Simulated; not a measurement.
# Al3BSb4: one candidate of a structure search, part 3 of 3

Aim: relax a trial structure of Al3BSb4 and see where it ends.

DFT PBE, scalar-relativistic, plane waves, PAW. The steps go on from the part before.

**4. Relaxation on the finer mesh**

The end of the coarse run is made exact in the group found at a tolerance of 0.06 Å and reduced to its primitive cell.

The input, input.yaml:

```yaml
crystal:
  lattice:
    - [4.2572672568, 0.0, 0.0]
    - [0.0, 4.2418837103, 5.9914723013]
    - [0.0, -4.2418837103, 5.9914723013]
  atoms:
    - { symbol: Al, position: [0.5, 0.3730086498, 0.3730086498] }
    - { symbol: Al, position: [0.0, 0.3751734601, 0.8766202095] }
    - { symbol: Al, position: [0.0, 0.8766202095, 0.3751734601] }
    - { symbol: B, position: [0.5, 0.8732374927, 0.8732374927] }
    - { symbol: Sb, position: [0.0, 0.9822443124, 0.9822443124] }
    - { symbol: Sb, position: [0.5, 0.987991963, 0.5323156494] }
    - { symbol: Sb, position: [0.5, 0.5323156494, 0.987991963] }
    - { symbol: Sb, position: [0.0, 0.4994082631, 0.4994082631] }
basis:
  ecutwfc: 420
kpoints:
  mp_grid: { grid: [10, 6, 6] }
hamiltonian:
  xc: pbe
scf:
  occupations: { method: gaussian, width: 0.1 }
output:
  forces: true
  stress: true
  eigenvalues: true
relax:
  adjacent_minimum: "off"
  f_tol: 0.01
  max_steps: 80
  cell: { stress_tol: 0.05 }
```

Launch:

```bash
$ dft run input.yaml --threads 1 --pin off --max-ram 2560MiB --backend cpu --events-out ev --progress --plain --runs-dir out
```

Standard output:

```text
Warning: RAYON_NUM_THREADS=1 ignored (pool sized by the plan → 1); use --threads N
[... 10 set-up lines as earlier in the session ...]
Crystal: 8 atoms, lattice volume = 216.398 Å³
Basis set: ecut = 420 eV, 4229 PW (Γ), exchange–correlation on 60×100×100 points (8 copies of the dense FFT grid, shifted against one another)
Bands: 44, of which v1, the nominal top of the filled ones, is band 36 counted from 1 (35 counted from 0)
[... 1 set-up line as earlier in the session ...]
Space group: Amm2 (ITA 38), of the structure as read, at distance tolerance 6.0e-5 Å
k-points: 78 of 360 (time reversal used)
[... 10 set-up lines as earlier in the session ...]
SCF iter   1: F=—  HF=-27705.642326 eV  |F-HF|=—  |Δ(HF+E_count)|=         —  Δρ=2.49e-3  dr2=3.88e-2  ethr=1.77e-3  ⟨swp⟩=7.3  Hψ=14711  notcnv=0
preconditioner: auto → Resta (q_TF=auto, 2.271 Å⁻¹)  ε∞=4.8  [insulator: Δε(μ)=0.171 eV  Ē_g=7.358 eV  σ=0.100 eV  W_gap=0.59  n_scr=36 (ndim 8)  ℏωp=14.3 eV  f_vac=0.014  D(μ)=0.13/eV (n_scr^D=0)  ε∞_Penn≈4.8]
SCF iter   2: F=—  HF=-27705.633377 eV  |F-HF|=—  |Δ(HF+E_count)|=   8.95e-3  Δρ=1.00e-3  dr2=4.77e-3  ethr=5.38e-5  ⟨swp⟩=2.8  Hψ=6583  notcnv=0  defer=2
SCF iter   3: F=—  HF=-27705.632799 eV  |F-HF|=—  |Δ(HF+E_count)|=   5.78e-4  Δρ=4.09e-4  dr2=7.15e-4  ethr=6.62e-6  ⟨swp⟩=2.9  Hψ=5546  notcnv=0  defer=2
SCF iter   4: F=—  HF=-27705.632927 eV  |F-HF|=—  |Δ(HF+E_count)|=   1.28e-4  Δρ=1.52e-4  dr2=1.01e-4  ethr=9.93e-7  ⟨swp⟩=2.0  Hψ=4104  notcnv=0  defer=2
SCF iter   5: F=—  HF=-27705.633005 eV  |F-HF|=—  |Δ(HF+E_count)|=   7.76e-5  Δρ=4.52e-5  dr2=8.18e-6  ethr=1.41e-7  ⟨swp⟩=2.0  Hψ=4491  notcnv=0  defer=2
SCF iter   6: F=—  HF=-27705.633215 eV  |F-HF|=—  |Δ(HF+E_count)|=   2.10e-4  Δρ=1.50e-5  dr2=7.37e-7  ethr=1.14e-8  ⟨swp⟩=2.0  Hψ=4513  notcnv=0  defer=2
SCF iter   7: F=-27705.633215 eV  HF=-27705.633215 eV  |F-HF|=4.16e-8  |Δ(HF+E_count)|=   6.84e-7  Δρ=3.95e-6  dr2=5.41e-8  ethr=1.39e-10  ⟨swp⟩=11.2  Hψ=16720  notcnv=0
SCF 1 converged in 7 iterations: F = -27705.633215 eV  dr2 = 5.41e-8
relax step   1: F+E_penalty+E_count = -27705.63321526 eV  Δ(F+E_penalty+E_count) = +0.000e0 eV  max|allowed force component| = 3.626e-2 eV/Å  Δτ_max = 0.0000 Å  P = +0.107 GPa  Ω = 216.398 Å³  (7 SCF iters, dr2 threshold 1.00e-7 eV, accepted)
Crystal: 8 atoms, lattice volume = 217.272 Å³
Basis set: ecut = 420 eV, 4253 PW (Γ), exchange–correlation on 60×100×100 points (8 copies of the dense FFT grid, shifted against one another)
[... 2 set-up lines as earlier in the session ...]
iter 1 solved again at ethr=5.62e-6 eV; its pass at ethr=3.10e-3 eV (dr2=4.04e-3 eV) is discarded
SCF iter   1: F=—  HF=-27705.633400 eV  |F-HF|=—  |Δ(HF+E_count)|=         —  Δρ=1.16e-3  dr2=4.15e-3  ethr=5.62e-6  ⟨swp⟩=1.4  Hψ=19839  notcnv=0
preconditioner: auto → Kerker (q_TF=auto, 2.270 Å⁻¹)  [metal: Δε(μ)=0.100 eV  Ē_g=7.343 eV  σ=0.100 eV  W_gap=0.46  n_scr=40 (ndim 8)  ℏωp=14.3 eV  f_vac=0.012  D(μ)=0.15/eV (n_scr^D=0)]
SCF iter   2: F=—  HF=-27705.632985 eV  |F-HF|=—  |Δ(HF+E_count)|=   4.15e-4  Δρ=7.32e-4  dr2=2.05e-3  ethr=5.62e-6  ⟨swp⟩=1.0  Hψ=3432  notcnv=0
SCF iter   3: F=—  HF=-27705.632577 eV  |F-HF|=—  |Δ(HF+E_count)|=   4.08e-4  Δρ=1.18e-4  dr2=1.09e-4  ethr=2.85e-6  ⟨swp⟩=2.0  Hψ=4422  notcnv=0
SCF iter   4: F=—  HF=-27705.632771 eV  |F-HF|=—  |Δ(HF+E_count)|=   1.94e-4  Δρ=5.45e-5  dr2=3.18e-5  ethr=1.51e-7  ⟨swp⟩=2.0  Hψ=4501  notcnv=0
SCF iter   5: F=—  HF=-27705.632769 eV  |F-HF|=—  |Δ(HF+E_count)|=   1.97e-6  Δρ=2.13e-5  dr2=4.03e-6  ethr=4.42e-8  ⟨swp⟩=2.0  Hψ=4205  notcnv=0
SCF iter   6: F=-27705.632769 eV  HF=-27705.632769 eV  |F-HF|=5.14e-8  |Δ(HF+E_count)|=   1.26e-9  Δρ=8.99e-6  dr2=4.90e-7  ethr=9.24e-10  ⟨swp⟩=6.3  Hψ=16465  notcnv=0
SCF 2 converged in 6 iterations: F = -27705.632769 eV  dr2 = 4.90e-7
relax step   2: F+E_penalty+E_count = -27705.63276907 eV  Δ(F+E_penalty+E_count) = +4.462e-4 eV  max|allowed force component| = 2.021e-1 eV/Å  Δτ_max = 0.0274 Å  P = -0.099 GPa  Ω = 217.272 Å³  energy of the carried Pulay correction = -2.242e-4 eV  (6 SCF iters, dr2 threshold 6.66e-7 eV, rejected (line search))
Crystal: 8 atoms, lattice volume = 216.782 Å³
Basis set: ecut = 420 eV, 4249 PW (Γ), exchange–correlation on 60×100×100 points (8 copies of the dense FFT grid, shifted against one another)
iter 1 solved again at ethr=1.92e-6 eV; its pass at ethr=3.10e-3 eV (dr2=1.38e-3 eV) is discarded
SCF iter   1: F=—  HF=-27705.639346 eV  |F-HF|=—  |Δ(HF+E_count)|=         —  Δρ=7.19e-4  dr2=1.55e-3  ethr=1.92e-6  ⟨swp⟩=2.5  Hψ=19286  notcnv=0
preconditioner: auto → Kerker (q_TF=auto, 2.270 Å⁻¹)  [metal: Δε(μ)=0.095 eV  Ē_g=7.352 eV  σ=0.100 eV  W_gap=0.43  n_scr=36 (ndim 8)  ℏωp=14.3 eV  f_vac=0.011  D(μ)=0.16/eV (n_scr^D=0)]
SCF iter   2: F=—  HF=-27705.639178 eV  |F-HF|=—  |Δ(HF+E_count)|=   1.68e-4  Δρ=4.50e-4  dr2=8.17e-4  ethr=1.92e-6  ⟨swp⟩=1.0  Hψ=3432  notcnv=0
SCF iter   3: F=—  HF=-27705.638999 eV  |F-HF|=—  |Δ(HF+E_count)|=   1.80e-4  Δρ=8.04e-5  dr2=5.47e-5  ethr=1.13e-6  ⟨swp⟩=2.0  Hψ=4430  notcnv=0
SCF iter   4: F=—  HF=-27705.639163 eV  |F-HF|=—  |Δ(HF+E_count)|=   1.64e-4  Δρ=3.81e-5  dr2=1.70e-5  ethr=7.60e-8  ⟨swp⟩=2.1  Hψ=4462  notcnv=0
SCF iter   5: F=—  HF=-27705.639160 eV  |F-HF|=—  |Δ(HF+E_count)|=   3.15e-6  Δρ=1.37e-5  dr2=1.46e-6  ethr=2.36e-8  ⟨swp⟩=2.0  Hψ=4244  notcnv=0
SCF iter   6: F=—  HF=-27705.639200 eV  |F-HF|=—  |Δ(HF+E_count)|=   4.01e-5  Δρ=5.85e-6  dr2=1.97e-7  ethr=2.03e-9  ⟨swp⟩=2.1  Hψ=4766  notcnv=0
SCF iter   7: F=—  HF=-27705.639200 eV  |F-HF|=—  |Δ(HF+E_count)|=   5.25e-8  Δρ=2.22e-6  dr2=2.80e-8  ethr=2.74e-10  ⟨swp⟩=2.1  Hψ=4713  notcnv=0
SCF iter   8: F=—  HF=-27705.639200 eV  |F-HF|=—  |Δ(HF+E_count)|=   1.02e-8  Δρ=1.07e-6  dr2=5.73e-9  ethr=3.89e-11  ⟨swp⟩=2.0  Hψ=5818  notcnv=0
SCF iter   9: F=—  HF=-27705.639200 eV  |F-HF|=—  |Δ(HF+E_count)|=   3.06e-9  Δρ=3.34e-7  dr2=7.37e-10  ethr=7.95e-12  ⟨swp⟩=2.0  Hψ=6237  notcnv=0
SCF iter  10: F=—  HF=-27705.639200 eV  |F-HF|=—  |Δ(HF+E_count)|=  4.15e-10  Δρ=1.40e-7  dr2=1.32e-10  ethr=1.02e-12  ⟨swp⟩=2.0  Hψ=4651  notcnv=0
SCF iter  11: F=-27705.639200 eV  HF=-27705.639200 eV  |F-HF|=0.00e0  |Δ(HF+E_count)|=  6.55e-11  Δρ=6.80e-8  dr2=2.97e-11  ethr=1.00e-12  ⟨swp⟩=5.2  Hψ=11265  notcnv=0
SCF 3 converged in 11 iterations: F = -27705.639200 eV  dr2 = 2.97e-11
relax step   3: F+E_penalty+E_count = -27705.63920007 eV  Δ(F+E_penalty+E_count) = -5.985e-3 eV  max|allowed force component| = 2.500e-2 eV/Å  Δτ_max = 0.0078 Å  P = +0.001 GPa  Ω = 216.782 Å³  energy of the carried Pulay correction = -9.870e-5 eV  (11 SCF iters, accepted)
Crystal: 8 atoms, lattice volume = 216.751 Å³
iter 1 solved again at ethr=7.17e-8 eV; its pass at ethr=3.10e-3 eV (dr2=5.16e-5 eV) is discarded
SCF iter   1: F=—  HF=-27705.639360 eV  |F-HF|=—  |Δ(HF+E_count)|=         —  Δρ=1.66e-4  dr2=6.99e-5  ethr=7.17e-8  ⟨swp⟩=3.3  Hψ=17631  notcnv=0
preconditioner: auto → Kerker (q_TF=auto, 2.270 Å⁻¹)  [metal: Δε(μ)=0.100 eV  Ē_g=7.352 eV  σ=0.100 eV  W_gap=0.45  n_scr=36 (ndim 8)  ℏωp=14.3 eV  f_vac=0.011  D(μ)=0.17/eV (n_scr^D=0)]
SCF iter   2: F=—  HF=-27705.639519 eV  |F-HF|=—  |Δ(HF+E_count)|=   1.59e-4  Δρ=1.02e-4  dr2=2.93e-5  ethr=7.17e-8  ⟨swp⟩=1.0  Hψ=3432  notcnv=0
SCF iter   3: F=—  HF=-27705.639553 eV  |F-HF|=—  |Δ(HF+E_count)|=   3.39e-5  Δρ=1.47e-5  dr2=1.34e-6  ethr=4.07e-8  ⟨swp⟩=2.0  Hψ=4391  notcnv=0
SCF iter   4: F=—  HF=-27705.639553 eV  |F-HF|=—  |Δ(HF+E_count)|=   9.91e-8  Δρ=6.40e-6  dr2=3.14e-7  ethr=1.86e-9  ⟨swp⟩=2.0  Hψ=4601  notcnv=0
SCF iter   5: F=—  HF=-27705.639553 eV  |F-HF|=—  |Δ(HF+E_count)|=   2.89e-8  Δρ=2.51e-6  dr2=5.95e-8  ethr=4.36e-10  ⟨swp⟩=3.0  Hψ=6239  notcnv=0
SCF iter   6: F=-27705.639553 eV  HF=-27705.639553 eV  |F-HF|=3.75e-9  |Δ(HF+E_count)|=   1.71e-9  Δρ=1.05e-6  dr2=9.37e-9  ethr=5.93e-11  ⟨swp⟩=6.4  Hψ=12581  notcnv=0
SCF 4 converged in 6 iterations: F = -27705.639553 eV  dr2 = 9.37e-9
relax step   4: F+E_penalty+E_count = -27705.63955266 eV  Δ(F+E_penalty+E_count) = -3.526e-4 eV  max|allowed force component| = 8.665e-3 eV/Å  Δτ_max = 0.0021 Å  P = -0.001 GPa  Ω = 216.751 Å³  energy of the carried Pulay correction = -9.073e-5 eV  (6 SCF iters, dr2 threshold 4.27e-8 eV, accepted)
[... 1 set-up line as earlier in the session ...]
iter 1 solved again at ethr=8.26e-7 eV; its pass at ethr=3.10e-3 eV (dr2=5.95e-4 eV) is discarded
SCF iter   1: F=—  HF=-27705.639465 eV  |F-HF|=—  |Δ(HF+E_count)|=         —  Δρ=1.17e-5  dr2=1.12e-7  ethr=8.26e-7  ⟨swp⟩=3.0  Hψ=22131  notcnv=0
eigensolver tolerance schedule: the retry pair's looser diagonalisation over-reported the residual by 5290.28 of it (diagonalisation noise at an unbounded share of the residual, at the tolerance the schedule requests for it); recorded, not acted on — ethr = c·dr2/N_el stays at c = 1.0e-1
SCF iter   2: F=—  HF=-27705.639672 eV  |F-HF|=—  |Δ(HF+E_count)|=   2.07e-4  Δρ=5.93e-6  dr2=3.01e-8  ethr=1.56e-10  ⟨swp⟩=3.8  Hψ=7786  notcnv=0
SCF iter   3: F=—  HF=-27705.639672 eV  |F-HF|=—  |Δ(HF+E_count)|=   9.68e-8  Δρ=3.73e-6  dr2=1.37e-8  ethr=4.18e-11  ⟨swp⟩=2.3  Hψ=4315  notcnv=0
SCF iter   4: F=—  HF=-27705.639672 eV  |F-HF|=—  |Δ(HF+E_count)|=   6.07e-8  Δρ=4.98e-7  dr2=1.98e-9  ethr=1.90e-11  ⟨swp⟩=2.0  Hψ=4681  notcnv=0
SCF iter   5: F=—  HF=-27705.639672 eV  |F-HF|=—  |Δ(HF+E_count)|=  2.69e-10  Δρ=3.00e-7  dr2=8.58e-10  ethr=2.74e-12  ⟨swp⟩=3.0  Hψ=5928  notcnv=0
SCF iter   6: F=—  HF=-27705.639672 eV  |F-HF|=—  |Δ(HF+E_count)|=  1.09e-10  Δρ=1.38e-7  dr2=1.36e-10  ethr=1.19e-12  ⟨swp⟩=2.0  Hψ=4232  notcnv=0
SCF iter   7: F=-27705.639672 eV  HF=-27705.639672 eV  |F-HF|=1.46e-11  |Δ(HF+E_count)|=  7.28e-12  Δρ=7.19e-8  dr2=2.42e-11  ethr=1.00e-12  ⟨swp⟩=5.9  Hψ=11984  notcnv=0
SCF 5 converged in 7 iterations: F = -27705.639672 eV  dr2 = 2.42e-11
relax step   5: F+E_penalty+E_count = -27705.63967216 eV  Δ(F+E_penalty+E_count) = -1.195e-4 eV  max|allowed force component| = 8.643e-3 eV/Å  Δτ_max = 0.0000 Å  P = -0.001 GPa  Ω = 216.751 Å³  stress off target by 4.92e-3 GPa  SCF on the basis re-selected at this cell (its energy is not comparable with the rows above)  (7 SCF iters)
basis re-selected at this cell: Δ(F+E_penalty+E_count) = -1.195e-4 eV, ΔP = +0.000 GPa vs the last step (what re-selecting the basis moved, of the pressure what is left beyond the Pulay correction that the steps carried, after the strain that the cell walked since its last selection, with what the two solves' SCF thresholds leave and, on support functions, any second-order correction that the steps lacked; it is no measure of the basis error at this ecutwfc). This SCF's stress stands 4.92e-3 GPa from its target on what of the cell is left free (relax.cell.stress_tol is 5.00e-2 GPa) and its largest allowed force component is 8.64e-3 eV/Å (relax.f_tol is 1.00e-2 eV/Å): within both
SCF converged after 7 iterations
Free energy (F): -27705.639672 eV
Harris-Foulkes:  -27705.639672 eV  (|F-HF|=1.46e-11)
Internal energy: -27705.638816 eV  (E = F + TS)
E sigma→0 (E₀):  -27705.639244 eV
Entropy (-TS):   -0.000856 eV (-0.107 meV/atom)
Fermi energy:    6.855932 eV
--- Per-component energies (eV) ---
  E_band       = -806.272167
  E_kinetic    = 937.137446
  E_local      = -7689.605749  (includes V_loc(G=0)·N_el)
  E_nonlocal   = 1498.736773
  E_hartree    = 3478.446780
  E_xc         = -699.906266
  E_vxc        = -503.487971  (∫ρ·V_xc dr)
  E_paw        = -19790.112145  (= ΣΔE_a)
  E_vpaw       = -2005.945870  (= ΣTr[D̂ρ^β])
  E_aug_tail   = -0.000014  (compensation charges beyond the density's cutoff)
  E_ewald      = -5440.335641
  E_smearing   = -0.000856  (= −TS)
  E_closure    = 0.000000  (closes the sum)
  Σ components = -27705.639672   (vs F -27705.639672, Δ=0.00e0)
--- Forces (eV/Å), atoms counted from 1 ---
  atom   1  Al     0.00000000     0.00000000    -0.00439333
  atom   2  Al     0.00000000     0.00142045     0.00176564
  atom   3  Al     0.00000000    -0.00142045     0.00176564
  atom   4  B      0.00000000     0.00000000     0.00864356
  atom   5  Sb     0.00000000     0.00000000    -0.00419508
  atom   6  Sb    -0.00000000     0.00299069    -0.00343868
  atom   7  Sb    -0.00000000    -0.00299069    -0.00343868
  atom   8  Sb     0.00000000     0.00000000     0.00329434
  max |Σ_I F_I| component: 3.39e-6 eV/Å
--- Stress (GPa, compression-positive) ---
        0.000735       0.000000       0.000000
        0.000000      -0.004919       0.000000
        0.000000       0.000000       0.001046
  P = ⅓ Tr σ = -0.0010 GPa (-0.010 kbar)
--- Band table (eV; the first three rows and the last of 78) ---
  k-point 0: bands = ["-22.1079", "-22.1079", "-22.0908", "-22.0765", "-22.0748", "-21.8031", "-21.7964", "-21.7909", "-21.7866", "-21.7857", "-21.7839", "-21.7647", "-21.7641", "-21.7629", "-21.7612", "-21.4456", "-21.4443", "-21.4427", "-21.4226", "-21.4183", "-4.5582", "-2.9860", "-2.8551", "-2.2200", "0.2877", "0.9749", "1.0508", "4.0760", "4.1143", "5.4288", "5.4694", "5.5987", "6.0023", "6.5889", "6.7117", "6.7513", "6.8658", "7.7494", "8.1063", "8.1211", "8.7117", "9.4380", "9.4397", "9.5036"]
  k-point 1: bands = ["-22.1079", "-22.1079", "-22.0908", "-22.0765", "-22.0748", "-21.8029", "-21.7965", "-21.7907", "-21.7866", "-21.7857", "-21.7841", "-21.7647", "-21.7641", "-21.7628", "-21.7612", "-21.4456", "-21.4443", "-21.4427", "-21.4226", "-21.4183", "-4.4980", "-3.1331", "-2.8394", "-2.2796", "0.4059", "1.1178", "1.2875", "3.8907", "4.1214", "4.9706", "5.4223", "5.5620", "5.8543", "5.9824", "6.6172", "6.7656", "6.9632", "8.0393", "8.2744", "8.5109", "9.0538", "9.5484", "9.5683", "9.7489"]
  k-point 2: bands = ["-22.1079", "-22.1079", "-22.0908", "-22.0765", "-22.0748", "-21.8027", "-21.7966", "-21.7902", "-21.7865", "-21.7857", "-21.7847", "-21.7647", "-21.7642", "-21.7627", "-21.7613", "-21.4456", "-21.4443", "-21.4427", "-21.4226", "-21.4183", "-4.3352", "-3.4597", "-2.7641", "-2.4259", "0.6323", "1.3917", "1.9813", "3.5408", "4.1374", "4.2310", "4.6459", "5.2737", "5.6510", "6.0187", "6.4261", "6.5474", "7.1243", "8.3281", "8.8816", "8.9694", "9.2052", "9.8316", "9.8657", "10.2043"]
  k-point 77: bands = ["-22.1096", "-22.1020", "-22.0907", "-22.0780", "-22.0737", "-21.8010", "-21.7950", "-21.7903", "-21.7885", "-21.7874", "-21.7826", "-21.7644", "-21.7627", "-21.7605", "-21.7601", "-21.4454", "-21.4448", "-21.4394", "-21.4204", "-21.4198", "-3.1892", "-2.8091", "-2.2135", "-2.1913", "0.0124", "0.9783", "1.0822", "1.1358", "3.9565", "4.0464", "4.1808", "4.4167", "5.3893", "5.6471", "5.7415", "5.9294", "7.2384", "7.5922", "7.8092", "7.9246", "8.1580", "8.1619", "10.0919", "10.3243"]
--- Relaxed structure (4 steps of the walk, 3 accepted, 1 SCFs on fresh bases) ---
  F+E_penalty+E_count = -27705.63967216 eV   max|allowed force component| = 8.643e-3 eV/Å   (the final SCF, on the basis selected at the relaxed cell)
  cell:  # Å, volume = 216.7513 Å³
    - [4.220001995978764, 1.5276140581644369e-18, 0.0]
    - [1.5220940566046821e-18, 4.251594704973371, 6.04042103334117]
    - [-1.5220940566046821e-18, -4.251594704973371, 6.04042103334117]
  atoms:
    - { symbol: Al, position: [0.5, 0.3726177449713527, 0.3726177449713527] }
    - { symbol: Al, position: [-9.021461308596047e-20, 0.37551268547068195, 0.8753283790931156] }
    - { symbol: Al, position: [9.021461308596018e-20, 0.8753283790931156, 0.37551268547068195] }
    - { symbol: B, position: [0.5, 0.8732649212349475, 0.8732649212349475] }
    - { symbol: Sb, position: [2.198315318014903e-34, 0.9827654998590798, 0.9827654998590798] }
    - { symbol: Sb, position: [0.5, 0.9882539225970992, 0.532606568009719] }
    - { symbol: Sb, position: [0.5, 0.532606568009719, 0.9882539225970992] }
    - { symbol: Sb, position: [6.715111100045523e-35, 0.4996502787640041, 0.4996502787640041] }
```

It took 6.8 min on 1 thread of Arm Neoverse V1, shared host; peak memory 0.79 GiB.

The steps of the relaxation:

```csv
step,energy from step 1 (eV/cell),largest force component (eV/Å),pressure (GPa),volume (Å³)
1,0.0000,0.0363,0.11,216.40
2,0.0004,0.2021,-0.10,217.27
3,-0.0060,0.0250,0.00,216.78
4,-0.0063,0.0087,0.00,216.75
5,-0.0065,0.0086,0.00,216.75
```

Step 1 is the start. Step 5 repeats the geometry before it on a plane-wave basis chosen anew for that cell, so its energy need not be comparable with the rows above. Step 2 was tried and not accepted.

Lengths and angles in the start's conventional setting:

|  | before | after | change |
| --- | --- | --- | --- |
| a (Å) | 4.257 | 4.220 | -0.9 % |
| b (Å) | 8.484 | 8.503 | +0.2 % |
| c (Å) | 11.983 | 12.081 | +0.8 % |
| volume (Å³/atom) | 27.05 | 27.09 | +0.2 % |
| shortest distance (Å) | 2.361 | 2.369 | +0.3 % |
| space group (0.01 Å) | Amm2 | Amm2 | same |

The run keeps the 4 symmetry operations of the start, so it could not have lowered the symmetry.

**5. Changed: ecutwfc 18.4 Ry, occupations.method tetrahedron_uncorrected, width left out**

The input, input.yaml:

```yaml
crystal:
  lattice:
    - [4.220001996, 0.0, 0.0]
    - [0.0, 4.251594705, 6.0404210333]
    - [0.0, -4.251594705, 6.0404210333]
  atoms:
    - { symbol: Al, position: [0.5, 0.372617745, 0.372617745] }
    - { symbol: Al, position: [0.0, 0.3755126855, 0.8753283791] }
    - { symbol: Al, position: [0.0, 0.8753283791, 0.3755126855] }
    - { symbol: B, position: [0.5, 0.8732649212, 0.8732649212] }
    - { symbol: Sb, position: [0.0, 0.9827654999, 0.9827654999] }
    - { symbol: Sb, position: [0.5, 0.9882539226, 0.532606568] }
    - { symbol: Sb, position: [0.5, 0.532606568, 0.9882539226] }
    - { symbol: Sb, position: [0.0, 0.4996502788, 0.4996502788] }
basis:
  ecutwfc: "18.4 Ry"
kpoints:
  mp_grid: { grid: [10, 6, 6] }
hamiltonian:
  xc: pbe
scf:
  occupations: { method: tetrahedron_uncorrected }
output:
  forces: true
  eigenvalues: true
  stress: true
```

Launch:

```bash
$ dft run input.yaml --threads 1 --pin off --max-ram 2560MiB --backend cpu --events-out ev --progress --plain --runs-dir out
```

Standard output (excerpt; [...] marks lines left out):

```text
Warning: basis.ecutwfc = 250.34475346308957 eV is below the records' recommended 420 eV, and the density's cutoff is lower with it unless basis.ecutrho_ratio is high enough to keep the records' density cutoff: compare with a run at a higher cutoff
Warning: RAYON_NUM_THREADS=1 ignored (pool sized by the plan → 1); use --threads N
[...]
[... 3 set-up lines as earlier in the session ...]
[...]
  atom   2  Al    -0.00000000     0.01220673     0.00613709
  atom   3  Al    -0.00000000    -0.01220673     0.00613709
  atom   4  B      0.00000000     0.00000000    -0.03066290
  atom   5  Sb     0.00000000     0.00000000     0.06957444
  atom   6  Sb     0.00000000     0.02584964    -0.03004069
  atom   7  Sb     0.00000000    -0.02584964    -0.03004069
  atom   8  Sb     0.00000000     0.00000000     0.00558488
[...]
--- Stress (GPa, compression-positive) ---
        0.183342       0.000000       0.000000
        0.000000       0.210108       0.000000
        0.000000       0.000000       0.240051
  P = ⅓ Tr σ = 0.2112 GPa (2.112 kbar)
--- Band table (eV; the first three rows and the last of 78) ---
[...]
```

It took 35 s on 1 thread of Arm Neoverse V1, shared host; peak memory 0.48 GiB.

| run | ending | energy change | pressure (GPa) | gap (eV) | force (eV/Å) | cycles | time |
| --- | --- | --- | --- | --- | --- | --- | --- |
| step 4 | converged | 0 | 0.0 | 0.10 | 0.01 | - | 6.8 min |
| variant | converged | +637.1 meV/atom (σ→0) | 0.2 | 0.09 | 0.07 | 8 | 35 s |

Changing the cutoff and smearing moves the energy by +637.1 meV/atom (σ→0 values), and the largest force goes from 0.01 to 0.07 eV/Å. More than one kind of setting changed, and this run alone doesn't tell their shares apart. The log warns that the cutoff is under what these potentials recommend, so the shift holds truncation error. These settings are too coarse to quote as the system's properties.

**6. Results**

This closing draws on all 3 parts. Changes of volume or cell count from the first structure of part 1.

| quantity | value |
| --- | --- |
| symmetry at the end (tolerance 0.02 Å) | space group Amm2 (No. 38) |
| conventional cell | a = 4.220 Å, b = 8.503 Å, c = 12.081 Å, α = 90.00°, β = 90.00°, γ = 90.00° |
| volume | 27.09 Å³/atom |
| energy over the elements | +0.09 eV/atom |
| gap on the mesh | 0.10 eV |

In words: The space group Amm2 (No. 38) is kept, and the volume per atom grows by 23.9 % from the first guess. With a positive formation energy it can't be a ground state. No finished test with a distortion of lower symmetry is shown, so the end may be a saddle point. Spin-orbit coupling is left out, which matters for the bands of Sb.
